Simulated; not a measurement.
# Li5Mg: the cost of one run

Computed with an electronic-structure code (DFT PBE, scalar-relativistic, plane waves, PAW, unless a step's input says otherwise).

### 1 The structure to begin with

It takes space group P3m1 (No. 156, trigonal). Conventional cell: a = 3.062 Å, b = 3.062 Å, c = 45.092 Å, α = 90.00°, β = 90.00°, γ = 120.00°. Around Li (site symmetry 3m) lie 9 Li at 3.06 to 3.11 Å. Around Li (site symmetry 3m) lie 12 Li at 3.06 to 3.11 Å. Li (site symmetry 3m) is surrounded by 9 Li at 3.06 to 3.07 Å and 3 Mg at 3.15 Å. Mg (site symmetry 3m) has 6 Mg at 3.06 Å and 6 Li at 3.15 Å as nearest neighbours. Only part of the 12 independent sites is listed.

Structure file:

```
CELL_PARAMETERS angstrom
3.06219 0.00000 0.00000
-1.53109 2.65193 0.00000
0.00000 0.00000 45.09237
ATOMIC_POSITIONS crystal
Li 0.66667 0.33333 0.18850
Li 0.00000 0.00000 0.24513
Li 0.66667 0.33333 0.30072
Mg 0.00000 0.00000 0.35841
Li 0.66667 0.33333 0.41609
Li 0.00000 0.00000 0.47169
Li 0.66667 0.33333 0.52831
Li 0.00000 0.00000 0.58494
Li 0.66667 0.33333 0.64053
Mg 0.00000 0.00000 0.69822
Li 0.66667 0.33333 0.75590
Li 0.00000 0.00000 0.81150
```

Slab cut from the bulk at the bulk's listed lattice constants, lower half held.

### 2 Relaxing the atoms

Contents of input.yaml:

```yaml
crystal:
  lattice:
    - [3.0621861, 0.0, 0.0]
    - [-1.53109305, 2.65193095, 0.0]
    - [0.0, 0.0, 45.0923737928]
  atoms:
    - { symbol: Li, position: [0.66666667, 0.33333334, 0.1885019413] }
    - { symbol: Li, position: [0.0, 0.0, 0.2451253997] }
    - { symbol: Li, position: [0.66666667, 0.33333334, 0.3007197918] }
    - { symbol: Mg, position: [0.0, 0.0, 0.3584068353] }
    - { symbol: Li, position: [0.66666667, 0.33333334, 0.4160938787] }
    - { symbol: Li, position: [0.0, 0.0, 0.4716882708] }
    - { symbol: Li, position: [0.66666667, 0.33333334, 0.5283117292] }
    - { symbol: Li, position: [0.0, 0.0, 0.5849351977] }
    - { symbol: Li, position: [0.66666667, 0.33333334, 0.6405295899] }
    - { symbol: Mg, position: [0.0, 0.0, 0.6982166333] }
    - { symbol: Li, position: [0.66666667, 0.33333334, 0.7559036767] }
    - { symbol: Li, position: [0.0, 0.0, 0.8114980587] }
basis:
  ecutwfc: 420
  fft_grid_basis: typed
kpoints:
  mp_grid: { grid: [12, 12, 1] }
hamiltonian:
  xc: pbe
scf:
  occupations: { method: gaussian, width: 0.1 }
output:
  forces: true
  eigenvalues: true
efield:
  axis: 3
  dipole_correction: true
  ramp_width: 0.04
relax:
  adjacent_minimum: "off"
  f_tol: 0.04
  max_steps: 40
  constraints: [{ sites: [0, 1, 2, 3, 4, 5] }]
```

The run is started by

```
$ dft run input.yaml --threads 1 --pin off --max-ram 2211MiB --backend cpu --events-out ev --progress --plain --runs-dir out
```

**Question.** How long does this run take on 1 thread of Intel Xeon Platinum 8488C (Sapphire Rapids), shared host, and how much memory does it need?

About 79 s, with a peak of 0.74 GiB.
